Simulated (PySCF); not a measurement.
# C₆H₈O₂: runs on many settings

Aim: see how C₆H₈O₂ (`O=CC[C@@H]1CC=CO1`) answers to the choice of functional, basis, grid and SCF options.

Computed with PySCF 2.14.0, with density-fitted response routines of our own, on a single molecule in the gas phase. Atoms are numbered from 0 throughout.

## Step 1: Starting geometry

16 atoms, charge 0, multiplicity 1; geometry from: GFN2-xTB.

Bonds of the start (Å): O0–C1 1.20, C1–C2 1.50, C2–C3 1.55, C3–C4 1.54, C4–C5 1.50, C5–C6 1.32, C6–O7 1.36, O7–C3 1.43, C1–H8 1.11, C2–H9 1.09, C2–H10 1.09, C3–H11 1.10, C4–H12 1.09, C4–H13 1.09, C5–H14 1.07, C6–H15 1.07.

## Step 2: NMR shieldings: OLYP/6-31G-J

The job: settings as JSON, then the geometry in Å.

```
{"job": {"kind": "nmr", "xc": "OLYP", "basis": "6-31G-J", "pop": true}, "charge": 0, "multiplicity": 1}
O     -1.970429     0.549299     1.563360
C     -1.623785     0.759852     0.434488
C     -1.473359    -0.291311    -0.626121
C      0.026639    -0.580496    -0.866392
C      0.758142    -0.971107     0.433994
C      1.612149     0.243612     0.666257
C      1.502233     1.048884    -0.379242
O      0.665900     0.596596    -1.357728
H     -1.355451     1.777910     0.096180
H     -1.907871     0.067974    -1.559397
H     -1.962138    -1.214285    -0.312720
H      0.108319    -1.347341    -1.643941
H      0.062048    -1.149338     1.254682
H      1.369599    -1.867712     0.305666
H      2.209082     0.393503     1.541935
H      1.971325     1.992903    -0.586232
```

Level: GIAO OLYP/6-31G-J NMR shielding, non-relativistic, gas phase.

Run with:

```sh
> OMP_NUM_THREADS=1 python probes_run.py task.json out
```

One launch serves the whole session: the jobs run in the order shown.

Standard output:

```text
coarse grid: 13648 points
cycle   1  E = -383.5635720589  dE =  1.222e+00  |g| = 9.832e-01  |ddm| = 3.980e+00
cycle   2  E = -382.4793170606  dE =  1.084e+00  |g| = 2.435e+00  |ddm| = 4.615e+00
cycle   3  E = -383.7296507973  dE = -1.250e+00  |g| = 3.986e-01  |ddm| = 3.950e+00
cycle   4  E = -383.7627996106  dE = -3.315e-02  |g| = 1.559e-01  |ddm| = 5.623e-01
cycle   5  E = -383.7662486689  dE = -3.449e-03  |g| = 7.615e-02  |ddm| = 1.704e-01
cycle   6  E = -383.7673495361  dE = -1.101e-03  |g| = 2.273e-02  |ddm| = 8.790e-02
cycle   7  E = -383.7674660718  dE = -1.165e-04  |g| = 9.862e-03  |ddm| = 3.288e-02
cycle   8  E = -383.7674920370  dE = -2.597e-05  |g| = 1.244e-03  |ddm| = 1.087e-02
cycle   9  E = -383.7674923309  dE = -2.939e-07  |g| = 4.975e-04  |ddm| = 1.905e-03
final grid: 132640 points
cycle  10  E = -383.6728925780  dE = -1.610e-04  |g| = 3.096e-02  |ddm| = 5.738e-02
cycle  11  E = -383.6718280585  dE =  1.065e-03  |g| = 7.896e-02  |ddm| = 9.197e-02
cycle  12  E = -383.6730514660  dE = -1.223e-03  |g| = 8.887e-03  |ddm| = 7.457e-02
cycle  13  E = -383.6730674064  dE = -1.594e-05  |g| = 2.364e-03  |ddm| = 9.046e-03
cycle  14  E = -383.6730681038  dE = -6.975e-07  |g| = 1.193e-03  |ddm| = 3.131e-03
cycle  15  E = -383.6730684391  dE = -3.353e-07  |g| = 3.738e-04  |ddm| = 1.626e-03
cycle  16  E = -383.6730684737  dE = -3.453e-08  |g| = 7.704e-05  |ddm| = 4.382e-04
cycle  17  E = -383.6730684752  dE = -1.585e-09  |g| = 2.046e-05  |ddm| = 1.263e-04
cycle  18  E = -383.6730684754  dE = -1.064e-10  |g| = 4.257e-06  |ddm| = 2.690e-05
converged SCF energy = -383.6730684754

GIAO shielding tensors (ppm)
atom      isotropic    diamagn.    paramagn.     s11        s22        s33       span
  0 O     -379.718     394.721    -774.439  -1064.055   -437.877    362.777   1426.832
  1 C       -9.868     250.290    -260.159    -98.945    -39.820    109.160    208.105
  2 C      136.323     249.727    -113.404    119.017    138.642    151.309     32.292
  3 C      105.390     242.422    -137.033     67.566     94.784    153.819     86.253
  4 C      151.637     249.458     -97.821    128.254    155.957    170.699     42.445
  5 C       90.299     256.709    -166.410      6.968    116.244    147.685    140.717
  6 C       44.778     254.223    -209.445    -37.775     75.776     96.334    134.109
  7 O      164.829     401.812    -236.983    103.543    157.136    233.809    130.267
  8 H       22.197      28.281      -6.084     17.398     22.315     26.879      9.481
  9 H       29.852      31.026      -1.174     26.985     28.538     34.032      7.047
 10 H       31.249      31.671      -0.422     28.595     29.187     35.965      7.370
 11 H       27.940      31.253      -3.312     25.541     26.053     32.226      6.685
 12 H       30.336      31.167      -0.832     25.865     29.705     35.437      9.572
 13 H       29.984      30.881      -0.897     25.579     27.668     36.704     11.125
 14 H       28.368      29.484      -1.116     26.639     27.553     30.913      4.274
 15 H       26.831      29.005      -2.173     25.052     26.016     29.425      4.373
```

Run time: 32 s. Hardware: 1 thread, shared host.

Shifts follow as δ = σ(reference) − σ, with reference shieldings (ppm) from runs at the same level and on the same kind of geometry: 17O H2O 302.9. The references are single molecules in the gas phase, so shifts against H2O, NH3, PH3, H3PO4 or CFCl3 are not on the usual liquid scales and can be off by tens of ppm.

```
atoms                                                  environment  σ (ppm)  δ (ppm)
   C1                                     aldehyde carbonyl carbon     -9.9        –
   C6                                 alkene carbon bearing oxygen     44.8        –
   C5                β carbon of an enol-ether or enamine type C=C     90.3        –
   C3                                           sp3 CH bonded to O    105.4        –
   C2                                      sp3 CH2 α to a carbonyl    136.3        –
   C4                                              allylic sp3 CH2    151.6        –
   H8                      hydrogen on an aldehyde carbonyl carbon    22.20        –
  H15                  hydrogen on an alkene carbon bearing oxygen    26.83        –
  H11                            hydrogen on an sp3 CH bonded to O    27.94        –
  H14  hydrogen on a β carbon of an enol-ether or enamine type C=C    28.37        –
   H9                       hydrogen on an sp3 CH2 α to a carbonyl    29.85        –
  H13                               hydrogen on an allylic sp3 CH2    29.98        –
  H12                               hydrogen on an allylic sp3 CH2    30.34        –
  H10                       hydrogen on an sp3 CH2 α to a carbonyl    31.25        –
   O0                                              aldehyde oxygen   -379.7    682.6
   O7                                                 ether oxygen    164.8    138.1
```

Charges from the same density, by scheme (e):

```
atoms  Mulliken    IAO  Hirshfeld  ESP fit
   O0     -0.36  -0.35      -0.22    -0.47
   C1      0.24   0.21       0.12     0.54
   C2     -0.36  -0.33      -0.06    -0.36
   C3      0.02   0.06       0.07     0.10
   C4     -0.38  -0.30      -0.06     0.02
   C5     -0.18  -0.23      -0.09    -0.25
   C6      0.15   0.01       0.02     0.00
   O7     -0.50  -0.32      -0.13    -0.31
```

Mayer bond orders: O0–C1 1.86, C1–C2 0.90, C2–C3 0.92, C3–C4 0.92, C4–C5 0.97, C5–C6 1.82, C6–O7 0.85, O7–C3 0.84.

Ring of atoms C3, C4, C5, C6, O7: NICS(0) -5.9, NICS(1) -3.5, NICS(1)zz -5.4 ppm (means of both faces).

## Step 3: J couplings: PW91/pcSseg-0

Settings changed since step 2:

```diff
@@ -1,2 +1,2 @@
-{"job": {"kind": "nmr", "xc": "OLYP", "basis": "6-31G-J", "pop": true}, "charge": 0, "multiplicity": 1}
+{"job": {"kind": "j", "xc": "PW91", "basis": "pcSseg-0", "scf": {"guess": "huckel"}}, "charge": 0, "multiplicity": 1}
 O     -1.970429     0.549299     1.563360
```

With the program's defaults for keys left out, this is: PW91/pcSseg-0 indirect spin-spin coupling, non-relativistic, gas phase.

Standard output:

```text
final grid: 132640 points
cycle   1  E = -362.7175630485  dE =  1.606e+01  |g| = 7.981e+00  |ddm| = 2.055e+01
cycle   2  E = -318.4688147252  dE =  4.425e+01  |g| = 9.289e+00  |ddm| = 3.995e+01
cycle   3  E = -348.0144336010  dE = -2.955e+01  |g| = 7.940e+00  |ddm| = 4.509e+01
cycle   4  E = -380.1103312182  dE = -3.210e+01  |g| = 2.867e+00  |ddm| = 2.718e+01
cycle   5  E = -365.6266104871  dE =  1.448e+01  |g| = 5.160e+00  |ddm| = 1.168e+01
cycle   6  E = -382.5917238803  dE = -1.697e+01  |g| = 9.784e-01  |ddm| = 1.088e+01
cycle   7  E = -382.3053571573  dE =  2.864e-01  |g| = 1.527e+00  |ddm| = 2.871e+00
cycle   8  E = -382.8412555340  dE = -5.359e-01  |g| = 1.837e-01  |ddm| = 1.722e+00
cycle   9  E = -382.8475519328  dE = -6.296e-03  |g| = 9.419e-02  |ddm| = 2.898e-01
cycle  10  E = -382.8493953247  dE = -1.843e-03  |g| = 2.362e-02  |ddm| = 1.135e-01
cycle  11  E = -382.8495089648  dE = -1.136e-04  |g| = 1.150e-02  |ddm| = 3.429e-02
cycle  12  E = -382.8495303051  dE = -2.134e-05  |g| = 6.423e-03  |ddm| = 1.777e-02
cycle  13  E = -382.8495382029  dE = -7.898e-06  |g| = 1.206e-03  |ddm| = 7.373e-03
cycle  14  E = -382.8495385696  dE = -3.667e-07  |g| = 2.880e-04  |ddm| = 2.403e-03
cycle  15  E = -382.8495385908  dE = -2.113e-08  |g| = 5.443e-05  |ddm| = 4.190e-04
cycle  16  E = -382.8495385914  dE = -6.463e-10  |g| = 2.683e-05  |ddm| = 1.095e-04
converged SCF energy = -382.8495385914

Indirect spin-spin couplings (Hz)
  i      j    bonds     total        FC       PSO       DSO        SD
  0 O    1 C    1     38.938    16.000    23.040    -0.102         -
  0 O    2 C    2     -1.436    -3.813     2.352     0.026         -
  0 O    3 C    3     -1.898    -2.202     0.287     0.016         -
  0 O    4 C    4     -0.445    -0.428    -0.006    -0.011         -
  0 O    5 C    5     -0.309    -0.263    -0.041    -0.005         -
  0 O    8 H    2     -2.764    -7.046     3.965     0.317         -
  0 O    9 H    3     -2.474    -3.524     0.790     0.260         -
  0 O   10 H    3     -1.267    -2.029     0.761     0.001         -
  0 O   11 H    4     -0.486    -0.629    -0.055     0.198         -
  0 O   12 H    5     -0.691    -0.329    -0.141    -0.220         -
  0 O   13 H    5     -0.211    -0.225    -0.113     0.127         -
  1 C    2 C    1     76.876    78.789    -2.200     0.287         -
  1 C    3 C    2     -6.298    -6.111    -0.279     0.092         -
  1 C    4 C    3      3.040     3.037    -0.062     0.065         -
  1 C    7 O    3     -1.559    -1.698     0.174    -0.035         -
  1 C    8 H    1    172.725   172.076    -0.595     1.244         -
  1 C    9 H    2     -6.877    -6.591    -0.366     0.081         -
  1 C   10 H    2     -8.091    -7.678    -0.432     0.018         -
  1 C   11 H    3      6.835     6.973     0.190    -0.328         -
  1 C   12 H    4      0.189    -0.040    -0.148     0.378         -
  2 C    3 C    1     60.336    60.515    -0.476     0.298         -
  2 C    4 C    2      0.424     0.495    -0.117     0.047         -
  2 C    5 C    3      0.900     0.969    -0.043    -0.026         -
  2 C    6 C    3      0.024     0.035     0.025    -0.036         -
  2 C    7 O    2     -6.583    -6.623     0.068    -0.028         -
  2 C    8 H    2     23.999    24.323    -0.276    -0.048         -
  2 C    9 H    1    135.077   132.594     1.408     1.074         -
  2 C   10 H    1    134.608   132.159     1.364     1.085         -
  2 C   11 H    2     -3.020    -3.072     0.006     0.045         -
  2 C   12 H    3      8.432     8.246    -0.116     0.302         -
  2 C   13 H    3      7.798     7.940     0.122    -0.265         -
  2 C   14 H    4     -0.607    -0.436     0.133    -0.304         -
  2 C   15 H    4     -0.293    -0.107     0.129    -0.314         -
  3 C    4 C    1     60.498    60.908    -0.709     0.298         -
  3 C    5 C    2     -0.072     0.189    -0.319     0.058         -
  3 C    6 C    2      2.161     2.551    -0.413     0.023         -
  3 C    7 O    1     35.000    35.553    -0.377    -0.177         -
  3 C    8 H    3     -0.081    -0.070    -0.067     0.056         -
  3 C    9 H    2     -8.003    -8.156     0.037     0.116         -
  3 C   10 H    2     -3.224    -3.471     0.106     0.141         -
  3 C   11 H    1    168.115   166.434     0.349     1.332         -
  3 C   12 H    2     -5.076    -5.111    -0.066     0.101         -
  3 C   13 H    2     -2.782    -2.685    -0.152     0.055         -
  3 C   14 H    3      5.802     6.076     0.161    -0.435         -
  3 C   15 H    3      9.317     9.729     0.153    -0.565         -
  4 C    5 C    1     72.511    73.236    -0.991     0.265         -
  4 C    6 C    2      1.830     1.871    -0.067     0.026         -
  4 C    7 O    2      1.335     0.788     0.560    -0.013         -
  4 C    9 H    3      6.923     7.136     0.164    -0.376         -
  4 C   10 H    3      1.177     1.056     0.004     0.116         -
  4 C   11 H    2     -2.965    -2.919    -0.029    -0.017         -
  4 C   12 H    1    138.796   136.485     1.184     1.127         -
  4 C   13 H    1    137.622   135.232     1.339     1.052         -
  4 C   14 H    2      2.700     2.872     0.081    -0.253         -
  4 C   15 H    3      5.589     5.917     0.197    -0.525         -
  5 C    6 C    1    155.619   163.648    -8.295     0.267         -
  5 C    7 O    2     -0.005    -1.113     1.102     0.006         -
  5 C    8 H    5      0.221     0.166    -0.022     0.077         -
  5 C   11 H    3      2.337     2.713    -0.017    -0.359         -
  5 C   12 H    2     -9.934    -9.989     0.056    -0.000         -
  5 C   13 H    2    -10.235   -10.265     0.069    -0.039         -
  5 C   14 H    1    189.187   187.309     0.866     1.013         -
  5 C   15 H    2      6.991     8.334    -0.846    -0.496         -
  6 C    7 O    1     44.853    40.833     4.186    -0.166         -
  6 C    8 H    5      0.651     0.428    -0.087     0.309         -
  6 C    9 H    4     -0.571    -0.368     0.077    -0.280         -
  6 C   11 H    3      4.670     5.180    -0.051    -0.460         -
  6 C   12 H    3      7.212     7.555     0.005    -0.348         -
  6 C   13 H    3      6.154     6.517    -0.064    -0.300         -
  6 C   14 H    2      4.430     5.993    -1.157    -0.406         -
  6 C   15 H    1    204.766   203.420     0.206     1.140         -
  7 O    9 H    3     -1.429    -1.131    -0.198    -0.101         -
  7 O   10 H    3     -6.426    -6.627    -0.010     0.211         -
  7 O   11 H    2     -9.795    -9.366    -0.411    -0.018         -
  7 O   12 H    3     -0.773    -1.087     0.112     0.202         -
  7 O   13 H    3     -1.477    -1.705     0.084     0.144         -
  7 O   14 H    3     -2.245    -2.649     0.101     0.303         -
  7 O   15 H    2    -22.016   -22.277     0.161     0.101         -
  8 H    9 H    3      0.457     0.298    -0.124     0.283         -
  8 H   10 H    3      2.287     3.834     0.969    -2.515         -
  8 H   11 H    4     -0.754     0.064     0.731    -1.550         -
  8 H   12 H    5     -0.507    -0.104     0.216    -0.618         -
  8 H   13 H    5     -0.924    -0.116     0.684    -1.492         -
  8 H   14 H    6     -0.291     0.009     0.190    -0.490         -
  8 H   15 H    6      0.270     0.013    -0.190     0.447         -
  9 H   10 H    2    -10.562    -9.662     0.999    -1.899         -
  9 H   11 H    3      3.483     3.395    -0.021     0.110         -
  9 H   12 H    4     -0.935    -0.103     0.667    -1.499         -
  9 H   13 H    4     -1.188    -0.347     0.749    -1.590         -
  9 H   14 H    5     -0.618     0.245     0.657    -1.520         -
  9 H   15 H    5     -0.608     0.049     0.402    -1.060         -
 10 H   11 H    3      1.834     1.715    -0.054     0.173         -
 10 H   12 H    4      0.556    -0.260    -0.727     1.543         -
 10 H   13 H    4     -0.550    -0.317     0.188    -0.421         -
 10 H   14 H    5     -0.577     0.072     0.536    -1.185         -
 10 H   15 H    5     -0.593     0.355     0.675    -1.624         -
 11 H   12 H    3      1.517     2.418     0.602    -1.503         -
 11 H   13 H    3      7.988     7.691    -0.399     0.696         -
 11 H   14 H    4     -1.277    -0.164     0.798    -1.911         -
 11 H   15 H    4     -1.723    -0.382     0.758    -2.098         -
 12 H   13 H    2    -13.294   -12.562     0.927    -1.658         -
 12 H   14 H    3      1.931     2.257     0.189    -0.515         -
 12 H   15 H    4     -2.617    -1.454     0.738    -1.901         -
 13 H   14 H    3      1.244     1.802     0.351    -0.909         -
 13 H   15 H    4     -2.989    -1.832     0.704    -1.862         -
 14 H   15 H    3      1.742     2.554     0.241    -1.053         -
```

It took 15 s on 1 thread, shared host.

The basis is not made for couplings: without tight functions at the nuclei these values are rough.

Couplings of 1 Hz or more, nine at most for each number of bonds (isotopes 13C, 1H, 17O):

```
   pair  bonds  J (Hz)  Fermi contact (Hz)  dihedral (°)
 C6–H15      1   204.8               203.4             –
 C5–H14      1   189.2               187.3             –
  C1–H8      1   172.7               172.1             –
 C3–H11      1   168.1               166.4             –
  C5–C6      1   155.6               163.6             –
 C4–H12      1   138.8               136.5             –
 C4–H13      1   137.6               135.2             –
  C2–H9      1   135.1               132.6             –
 C2–H10      1   134.6               132.2             –
  C2–H8      2    24.0                24.3             –
 O7–H15      2   -22.0               -22.3             –
H12–H13      2   -13.3               -12.6             –
 H9–H10      2   -10.6                -9.7             –
 C5–H13      2   -10.2               -10.3             –
 C5–H12      2    -9.9               -10.0             –
 O7–H11      2    -9.8                -9.4             –
 C1–H10      2    -8.1                -7.7             –
  C3–H9      2    -8.0                -8.2             –
 C3–H15      3     9.3                 9.7          -174
 C2–H12      3     8.4                 8.2            10
H11–H13      3     8.0                 7.7             9
 C2–H13      3     7.8                 7.9           132
 C6–H12      3     7.2                 7.6          -126
  C4–H9      3     6.9                 7.1           175
 C1–H11      3     6.8                 7.0          -180
 O7–H10      3    -6.4                -6.6           176
 C6–H13      3     6.2                 6.5           112
H13–H15      4    -3.0                -1.8             –
H12–H15      4    -2.6                -1.5             –
H11–H15      4    -1.7                -0.4             –
H11–H14      4    -1.3                -0.2             –
 H9–H13      4    -1.2                -0.3             –
```

The spin-dipole term was not solved, so all couplings lack that part.

The response was solved for the nuclei of C, H alone, so couplings that need other nuclei can be missing.

Quadrupole couplings from the field gradients of the same density:

```
atom  isotope  eQq/h (MHz)     η
  O0      17O         13.5  0.55
  O7      17O        -11.5  0.76
```

## Step 4: Shielding tensors: PBE0/aug-cc-pVDZ

Settings changed since step 3:

```diff
@@ -1,2 +1,2 @@
-{"job": {"kind": "j", "xc": "PW91", "basis": "pcSseg-0", "scf": {"guess": "huckel"}}, "charge": 0, "multiplicity": 1}
+{"job": {"kind": "nmr", "xc": "PBE0", "basis": "aug-cc-pVDZ", "pop": true}, "charge": 0, "multiplicity": 1}
 O     -1.970429     0.549299     1.563360
```

With the program's defaults for keys left out, this is: GIAO PBE0/aug-cc-pVDZ NMR shielding, non-relativistic, gas phase.

Standard output:

```text
coarse grid: 13648 points
cycle   1  E = -383.3113182482  dE =  1.395e+00  |g| = 8.457e-01  |ddm| = 1.111e+01
cycle   2  E = -382.9224932984  dE =  3.888e-01  |g| = 1.639e+00  |ddm| = 3.888e+00
cycle   3  E = -383.4508303305  dE = -5.283e-01  |g| = 1.999e-01  |ddm| = 2.548e+00
cycle   4  E = -383.4584699688  dE = -7.640e-03  |g| = 8.210e-02  |ddm| = 5.098e-01
cycle   5  E = -383.4596338946  dE = -1.164e-03  |g| = 2.477e-02  |ddm| = 1.425e-01
cycle   6  E = -383.4597469809  dE = -1.131e-04  |g| = 8.443e-03  |ddm| = 6.200e-02
cycle   7  E = -383.4597618058  dE = -1.482e-05  |g| = 2.722e-03  |ddm| = 1.819e-02
cycle   8  E = -383.4597635177  dE = -1.712e-06  |g| = 7.056e-04  |ddm| = 6.436e-03
final grid: 132640 points
cycle   9  E = -383.4693342161  dE = -3.962e-05  |g| = 1.330e-02  |ddm| = 3.178e-01
cycle  10  E = -383.4692594743  dE =  7.474e-05  |g| = 2.372e-02  |ddm| = 7.319e-02
cycle  11  E = -383.4693701495  dE = -1.107e-04  |g| = 2.705e-03  |ddm| = 3.821e-02
cycle  12  E = -383.4693716473  dE = -1.498e-06  |g| = 4.249e-04  |ddm| = 5.824e-03
cycle  13  E = -383.4693716722  dE = -2.491e-08  |g| = 2.297e-04  |ddm| = 1.083e-03
cycle  14  E = -383.4693716823  dE = -1.007e-08  |g| = 6.835e-05  |ddm| = 5.044e-04
cycle  15  E = -383.4693716833  dE = -1.020e-09  |g| = 2.359e-05  |ddm| = 1.938e-04
cycle  16  E = -383.4693716834  dE = -1.367e-10  |g| = 4.430e-06  |ddm| = 6.169e-05
converged SCF energy = -383.4693716834

GIAO shielding tensors (ppm)
atom      isotropic    diamagn.    paramagn.     s11        s22        s33       span
  0 O     -312.396     395.911    -708.307   -920.693   -379.633    363.137   1283.830
  1 C       -2.222     235.292    -237.514    -91.949    -33.871    119.153    211.102
  2 C      145.393     227.898     -82.505    128.787    146.326    161.065     32.278
  3 C      119.460     217.821     -98.361     84.365    109.207    164.809     80.443
  4 C      162.482     232.430     -69.947    140.854    166.287    180.306     39.452
  5 C       98.465     215.684    -117.219      9.275    125.986    160.133    150.858
  6 C       53.388     240.418    -187.030    -35.007     86.530    108.641    143.648
  7 O      202.762     378.479    -175.717    154.030    191.107    263.150    109.120
  8 H       21.277      27.229      -5.952     17.516     20.805     25.510      7.993
  9 H       28.701      29.019      -0.318     25.874     27.637     32.591      6.718
 10 H       29.919      29.946      -0.027     27.556     27.821     34.380      6.824
 11 H       26.658      30.942      -4.285     24.350     25.243     30.381      6.032
 12 H       29.056      31.832      -2.776     24.842     28.428     33.899      9.057
 13 H       28.788      27.247       1.542     24.645     26.464     35.255     10.610
 14 H       26.907      32.179      -5.272     25.550     26.503     28.667      3.117
 15 H       25.299      35.909     -10.610     23.318     25.061     27.518      4.200
```

Run time: 44 s. Hardware: 1 thread, shared host.

In short: δ C1 199.6, C6 144.0, C5 99.0, C3 78.0, H8 10.58, H15 6.56 ppm.

(Part 1 of 2 ends here.)
